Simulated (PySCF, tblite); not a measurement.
# C5H11N: Lewis adducts, part 2 of 3

tblite 0.8.0 and PySCF 2.14.0. Atoms count from 0. Earlier steps stand in the parts before.

### 7 Vibrational analysis with GFN2-xTB

Job settings and geometry (Å):

```
{"job": {"kind": "ir", "xc": "GFN2-xTB", "basis": "xTB"}, "charge": -1, "multiplicity": 1}
C     -1.289070    -1.179030     0.576959
C     -0.858646    -0.489924    -0.707302
C      0.146643     0.701924    -0.374372
C     -0.662907     1.848335     0.252834
N      1.211053     0.361184     0.463563
C      2.200139    -0.383731    -0.189600
H     -2.097689    -0.636801     1.066310
H     -1.617281    -2.208182     0.409128
H     -0.416983    -1.174233     1.233337
H     -0.315303    -1.200917    -1.334645
H     -1.718926    -0.122910    -1.280593
H     -0.025663     2.723750     0.360790
H     -0.999949     1.554099     1.242816
H     -1.527305     2.112458    -0.361671
H      2.539157     0.053548    -1.186090
H      1.943088    -1.464508    -0.453348
H      3.095305    -0.445854     0.448221
H      0.478587     1.058847    -1.412746
```

The log of the run:

```text
mode    cm-1     km/mol
  1      82.9      2.33
  2     131.7      9.83
  3     180.7      0.50
  4     182.3      2.63
  5     232.0      8.39
  6     263.0      3.35
  7     284.9     14.57
  8     355.0      2.57
  9     478.1      6.26
 10     584.5      3.92
 11     709.7     93.26
 12     803.1      5.44
 13     883.4     55.76
 14     978.9      5.72
 15     999.0     20.45
 16    1017.4     17.02
 17    1069.2    162.85
 18    1076.2     23.38
 19    1091.4     24.53
 20    1104.4     38.83
 21    1144.8    245.55
 22    1172.5     70.53
 23    1241.9     22.83
 24    1271.7     10.87
 25    1311.1    103.59
 26    1325.9     48.99
 27    1371.8      0.46
 28    1376.8     13.41
 29    1437.4     79.30
 30    1469.7     48.20
 31    1492.2      7.18
 32    1494.4     11.03
 33    1505.8      8.88
 34    1509.6      1.48
 35    1524.2      1.28
 36    1538.3     24.14
 37    2195.9    262.87
 38    2233.7    597.51
 39    2404.8    592.04
 40    2836.5    275.47
 41    2876.2    134.58
 42    2938.1    101.50
 43    2939.0    161.24
 44    2959.9    121.95
 45    2966.7     15.17
 46    2995.4     91.15
 47    3010.5     87.09
 48    3034.4     63.49
ZPE 407.249  H(298)-E 431.383  G(298)-E 324.227 kJ/mol  S 359.40 J/(mol K)
```

The strongest bands and the atoms that carry them (share of the mass-weighted mode):

| cm⁻¹ | km/mol | atoms |
| --- | --- | --- |
| 1069 | 162.8 | N4 22 %, C1 20 %, C5 16 %, C0 14 % |
| 1145 | 245.6 | C2 26 %, N4 23 % |
| 2196 | 262.9 | H15 46 %, H14 36 % |
| 2234 | 597.5 | H17 80 %, H15 13 % |
| 2405 | 592.0 | H14 57 %, H15 33 % |
| 2836 | 275.5 | H16 93 % |
| 2876 | 134.6 | H10 90 % |
| 2939 | 161.2 | H13 91 % |

### 8 Optimising the geometry at PBE0-D3(BJ)/def2-SVP

This step treats C5H12N−, `CC[C@@H](C)[N-]C`.

Settings changed since step 7:

```diff
@@ -1,2 +1,2 @@
-{"job": {"kind": "ir", "xc": "GFN2-xTB", "basis": "xTB"}, "charge": -1, "multiplicity": 1}
+{"job": {"xc": "PBE0", "basis": "def2-SVP", "d3": "d3bj", "grid": 1, "kind": "geom"}, "charge": -1, "multiplicity": 1}
 C     -1.289070    -1.179030     0.576959
```

The log of the run:

```text
step   0  E = -251.97237026  max force = 0.010938
step   1  E = -251.97450178  max force = 0.003920
step   2  E = -251.97459645  max force = 0.001238
step   3  E = -251.97460863  max force = 0.000258
optimisation converged
```

Run time: 47 s. Hardware: 1 thread of Intel Xeon Platinum 8375C at 2.90GHz, shared host.

The steps of the relaxation:

| step | energy from step 0 (eV) | largest force component (eV/Å) |
| --- | --- | --- |
| 0 | 0.0000 | 0.5625 |
| 1 | -0.0580 | 0.2016 |
| 2 | -0.0606 | 0.0637 |
| 3 | -0.0609 | 0.0133 |

Distances of close pairs at the start and the end, largest changes first:

| bond | before (Å) | after (Å) | change (Å) |
| --- | --- | --- | --- |
| C1–C2 | 1.594 | 1.570 | -0.025 |
| C3–H12 | 1.086 | 1.103 | +0.017 |
| C0–H6 | 1.090 | 1.104 | +0.014 |
| C0–H8 | 1.092 | 1.105 | +0.014 |
| C3–H11 | 1.088 | 1.101 | +0.013 |
| C3–H13 | 1.093 | 1.106 | +0.013 |
| C5–H16 | 1.101 | 1.114 | +0.013 |
| C1–H9 | 1.093 | 1.105 | +0.012 |

The final coordinates are the input of the step that follows.

| at the end point | value |
| --- | --- |
| point group (found at 0.08 Å tolerance) | C1 |
| rotational constants (GHz, main isotopes) | 4.090, 2.949, 2.100 |

### 9 Single point (C5H12N−): wB97X-D3(BJ)/ma-def2-SVP

Geometry: PBE0-D3(BJ)/def2-SVP.

Job settings and geometry (Å):

```
{"job": {"kind": "sp", "xc": "wB97X", "basis": "ma-def2-SVP", "d3": "d3bj", "grid": 2}, "charge": -1, "multiplicity": 1}
C     -1.265487    -1.201809     0.591818
C     -0.808338    -0.505264    -0.681275
C      0.122168     0.720548    -0.372039
C     -0.698117     1.850346     0.260557
N      1.230819     0.435605     0.441705
C      2.178898    -0.352498    -0.224155
H     -2.079285    -0.652970     1.096967
H     -1.616315    -2.234729     0.422127
H     -0.392014    -1.202301     1.269012
H     -0.214921    -1.217849    -1.281604
H     -1.666275    -0.207393    -1.317263
H     -0.045611     2.727459     0.395317
H     -1.036403     1.549062     1.266395
H     -1.581169     2.137379    -0.340634
H      2.509527     0.046598    -1.243632
H      1.907796    -1.434564    -0.476497
H      3.117561    -0.450700     0.366865
H      0.416250     1.090643    -1.411341
```

The log of the run:

```text
coarse grid: 13936 points
cycle   1  E = -252.2943238094  dE =  5.601e-01  |g| = 6.189e-01  |ddm| = 4.729e+00
cycle   2  E = -252.2639855215  dE =  3.034e-02  |g| = 7.682e-01  |ddm| = 4.476e+00
cycle   3  E = -252.4032661488  dE = -1.393e-01  |g| = 4.971e-02  |ddm| = 3.057e+00
cycle   4  E = -252.4039380617  dE = -6.719e-04  |g| = 2.369e-02  |ddm| = 2.024e-01
cycle   5  E = -252.4040979591  dE = -1.599e-04  |g| = 4.533e-03  |ddm| = 9.944e-02
cycle   6  E = -252.4041094574  dE = -1.150e-05  |g| = 1.257e-03  |ddm| = 7.198e-02
cycle   7  E = -252.4041109778  dE = -1.520e-06  |g| = 5.872e-04  |ddm| = 4.336e-02
final grid: 131496 points
cycle   8  E = -252.4295834774  dE = -1.797e-05  |g| = 2.099e-03  |ddm| = 4.214e-02
cycle   9  E = -252.4295841932  dE = -7.158e-07  |g| = 1.594e-03  |ddm| = 1.108e-02
cycle  10  E = -252.4295848218  dE = -6.286e-07  |g| = 2.777e-04  |ddm| = 5.620e-03
cycle  11  E = -252.4295848453  dE = -2.354e-08  |g| = 1.896e-04  |ddm| = 2.890e-03
cycle  12  E = -252.4295848552  dE = -9.937e-09  |g| = 2.532e-05  |ddm| = 1.645e-03
converged SCF energy = -252.4295848552
```

Wall time 16 s (1 thread of Intel Xeon Platinum 8375C at 2.90GHz, shared host).

### 10 Single point (C5H12N−): wB97X-D3(BJ)/ma-def2-SVP in dichloromethane

Geometry: PBE0-D3(BJ)/def2-SVP.

Settings changed since step 9:

```diff
@@ -1,2 +1,2 @@
-{"job": {"kind": "sp", "xc": "wB97X", "basis": "ma-def2-SVP", "d3": "d3bj", "grid": 2}, "charge": -1, "multiplicity": 1}
+{"job": {"kind": "sp", "xc": "wB97X", "basis": "ma-def2-SVP", "d3": "d3bj", "grid": 2, "solvent": "dichloromethane"}, "charge": -1, "multiplicity": 1}
 C     -1.265487    -1.201809     0.591818
```

The log of the run:

```text
final grid: 131496 points
cycle   1  E = -252.5131047559  dE = -3.551e-03  |g| = 4.354e-02  |ddm| = 1.246e+00
cycle   2  E = -252.5134396829  dE = -3.349e-04  |g| = 4.256e-02  |ddm| = 2.998e-01
cycle   3  E = -252.5138738919  dE = -4.342e-04  |g| = 6.088e-03  |ddm| = 9.229e-02
cycle   4  E = -252.5139157409  dE = -4.185e-05  |g| = 3.198e-03  |ddm| = 7.137e-02
cycle   5  E = -252.5139231964  dE = -7.455e-06  |g| = 8.702e-04  |ddm| = 2.753e-02
cycle   6  E = -252.5139240720  dE = -8.756e-07  |g| = 3.057e-04  |ddm| = 1.381e-02
cycle   7  E = -252.5139242163  dE = -1.442e-07  |g| = 1.236e-04  |ddm| = 8.182e-03
cycle   8  E = -252.5139242308  dE = -1.453e-08  |g| = 4.239e-05  |ddm| = 1.754e-03
cycle   9  E = -252.5139242337  dE = -2.900e-09  |g| = 1.010e-05  |ddm| = 9.089e-04
converged SCF energy = -252.5139242337
```

It took 23 s on 1 thread of Intel Xeon Platinum 8375C at 2.90GHz, shared host; peak memory 0.83 GiB.

### 11 Single point (C₅H₁₁N): wB97X-D3(BJ)/ma-def2-SVP in dichloromethane

Geometry: PBE0-D3(BJ)/def2-SVP.

Job settings and geometry (Å):

```
{"job": {"kind": "sp", "xc": "wB97X", "basis": "ma-def2-SVP", "d3": "d3bj", "grid": 2, "solvent": "dichloromethane"}, "charge": 0, "multiplicity": 1}
C     -1.101506    -1.366321     0.632527
C     -0.765640    -0.474085    -0.560536
C      0.066785     0.727508    -0.155139
C     -0.708526     1.977878     0.146047
N      1.330754     0.756776    -0.016065
C      2.152206    -0.392073    -0.259881
H     -1.630236    -0.802707     1.416878
H     -1.745841    -2.206715     0.333119
H     -0.189908    -1.783737     1.086263
H     -0.240143    -1.062088    -1.329322
H     -1.696984    -0.116746    -1.027432
H     -0.033314     2.753942     0.527244
H     -1.498830     1.780488     0.889576
H     -1.213629     2.347788    -0.762037
H      2.975626    -0.111020    -0.936969
H      1.647509    -1.280490    -0.683989
H      2.630845    -0.698157     0.686023
```

The log of the run:

```text
final grid: 126128 points
cycle   1  E = -251.8555200632  dE = -7.713e-04  |g| = 2.267e-02  |ddm| = 2.542e-01
cycle   2  E = -251.8555738732  dE = -5.381e-05  |g| = 2.272e-02  |ddm| = 9.135e-02
cycle   3  E = -251.8556882321  dE = -1.144e-04  |g| = 3.467e-03  |ddm| = 2.418e-02
cycle   4  E = -251.8556962670  dE = -8.035e-06  |g| = 1.145e-03  |ddm| = 2.290e-02
cycle   5  E = -251.8556972548  dE = -9.878e-07  |g| = 3.719e-04  |ddm| = 7.760e-03
cycle   6  E = -251.8556973270  dE = -7.222e-08  |g| = 8.996e-05  |ddm| = 1.648e-03
cycle   7  E = -251.8556973333  dE = -6.306e-09  |g| = 3.570e-05  |ddm| = 6.922e-04
converged SCF energy = -251.8556973333
```

Run time: 19 s. Hardware: 1 thread of Intel Xeon Platinum 8375C at 2.90GHz, shared host; peak memory 0.8 GiB.

### 12 Relaxing the molecule with GFN2-xTB

This step treats C5H11FN−, `CC/C(C)=N\C.[F-]`.

Job settings and geometry (Å):

```
{"job": {"kind": "relax", "xc": "GFN2-xTB", "basis": "xTB"}, "charge": -1, "multiplicity": 1}
C     -1.085300    -1.372400     0.627200
C     -0.776400    -0.465400    -0.583600
C      0.084200     0.719900    -0.151900
C     -0.711000     1.992500     0.125400
N      1.327500     0.752900    -0.004700
C      2.141200    -0.393800    -0.268700
H     -1.629800    -0.796900     1.405900
H     -1.734400    -2.197700     0.338100
H     -0.180900    -1.790600     1.085000
H     -0.249500    -1.064800    -1.324000
H     -1.703900    -0.120700    -1.034300
H     -0.041800     2.747200     0.527100
H     -1.510000     1.782800     0.906200
H     -1.206200     2.345900    -0.770900
H      2.968200    -0.094100    -0.936500
H      1.641100    -1.278600    -0.663000
H      2.632000    -0.692000     0.689000
F      0.476300     1.168000    -1.378600
```

The log of the run:

```text
step      E/eV     max force
  0    -650.81856   22.142
  1    -654.79096    5.742
  2    -655.92162    3.772
  3    -656.47154    2.954
  4    -656.67697    1.570
  5    -656.88540    0.961
  6    -656.94822    0.728
  7    -656.98791    0.516
  8    -657.01180    0.329
  9    -657.02187    0.306
 10    -657.03004    0.294
 11    -657.03713    0.199
 12    -657.04300    0.205
 13    -657.04801    0.190
 14    -657.05318    0.180
 15    -657.05909    0.181
 16    -657.06531    0.202
 17    -657.07050    0.171
 18    -657.07433    0.128
 19    -657.07765    0.141
 20    -657.08092    0.143
 21    -657.08386    0.129
 22    -657.08602    0.103
 23    -657.08739    0.075
 24    -657.08834    0.073
 25    -657.08912    0.072
 26    -657.08978    0.070
 27    -657.09036    0.065
 28    -657.09094    0.064
 29    -657.09152    0.057
 30    -657.09207    0.046
 31    -657.09249    0.035
 32    -657.09278    0.036
 33    -657.09298    0.033
 34    -657.09314    0.031
 35    -657.09330    0.031
 36    -657.09349    0.039
 37    -657.09369    0.034
 38    -657.09388    0.032
 39    -657.09402    0.029
 40    -657.09415    0.028
 41    -657.09428    0.030
 42    -657.09442    0.025
 43    -657.09452    0.022
 44    -657.09459    0.026
 45    -657.09468    0.029
 46    -657.09479    0.026
 47    -657.09490    0.022
 48    -657.09498    0.018
 49    -657.09504    0.023
 50    -657.09512    0.028
 51    -657.09525    0.037
 52    -657.09544    0.038
 53    -657.09563    0.038
 54    -657.09579    0.041
 55    -657.09594    0.037
 56    -657.09611    0.033
 57    -657.09631    0.037
 58    -657.09649    0.033
 59    -657.09669    0.031
 60    -657.09693    0.037
 61    -657.09722    0.041
 62    -657.09749    0.036
 63    -657.09769    0.026
 64    -657.09782    0.027
 65    -657.09794    0.026
 66    -657.09807    0.024
 67    -657.09814    0.053
 68    -657.09825    0.018
 69    -657.09830    0.015
 70    -657.09835    0.016
 71    -657.09838    0.018
 72    -657.09842    0.015
 73    -657.09846    0.013
 74    -657.09848    0.013
 75    -657.09851    0.014
 76    -657.09854    0.013
 77    -657.09858    0.012
 78    -657.09861    0.014
 79    -657.09864    0.012
 80    -657.09868    0.012
 81    -657.09872    0.013
 82    -657.09876    0.014
 83    -657.09878    0.011
 84    -657.09880    0.009
 85    -657.06954    0.756
 86    -657.08802    0.425
 87    -657.09687    0.238
 88    -657.09763    0.128
 89    -657.09809    0.081
 90    -657.09827    0.026
 91    -657.09830    0.014
 92    -657.09832    0.009
```

Step by step: (not every step is listed) (the energy doesn't fall at every step)

| step | energy from step 0 (eV) | largest force (eV/Å) |
| --- | --- | --- |
| 0 | 0.0000 | 22.1424 |
| 1 | -3.9724 | 5.7420 |
| 2 | -5.1031 | 3.7717 |
| 3 | -5.6530 | 2.9544 |
| 4 | -5.8584 | 1.5700 |
| 5 | -6.0668 | 0.9614 |
| 6 | -6.1297 | 0.7278 |
| 7 | -6.1694 | 0.5165 |
| 8 | -6.1932 | 0.3294 |
| 15 | -6.2405 | 0.1807 |
| 22 | -6.2675 | 0.1034 |
| 29 | -6.2730 | 0.0574 |
| 36 | -6.2749 | 0.0386 |
| 43 | -6.2760 | 0.0218 |
| 50 | -6.2766 | 0.0277 |
| 57 | -6.2777 | 0.0368 |
| 64 | -6.2793 | 0.0269 |
| 71 | -6.2798 | 0.0184 |
| 78 | -6.2800 | 0.0138 |
| 85 | -6.2510 | 0.7561 |
| 87 | -6.2783 | 0.2385 |
| 88 | -6.2791 | 0.1283 |
| 89 | -6.2795 | 0.0815 |
| 90 | -6.2797 | 0.0264 |
| 91 | -6.2797 | 0.0138 |
| 92 | -6.2798 | 0.0088 |

Close pairs (by a distance rule), those that changed most:

| bond | before (Å) | after (Å) | change (Å) |
| --- | --- | --- | --- |
| C2–F17 | 1.364 | 1.952 | +0.589 |
| C3–H12 | 1.137 | 1.093 | -0.043 |
| C2–N4 | 1.252 | 1.291 | +0.038 |
| C0–H6 | 1.111 | 1.090 | -0.021 |
| C0–C1 | 1.544 | 1.528 | -0.016 |
| C5–H16 | 1.117 | 1.102 | -0.015 |
| C2–C3 | 1.526 | 1.514 | -0.012 |
| C5–H15 | 1.090 | 1.101 | +0.011 |

The end geometry stands in the next job.

[end of part 2 of 3]
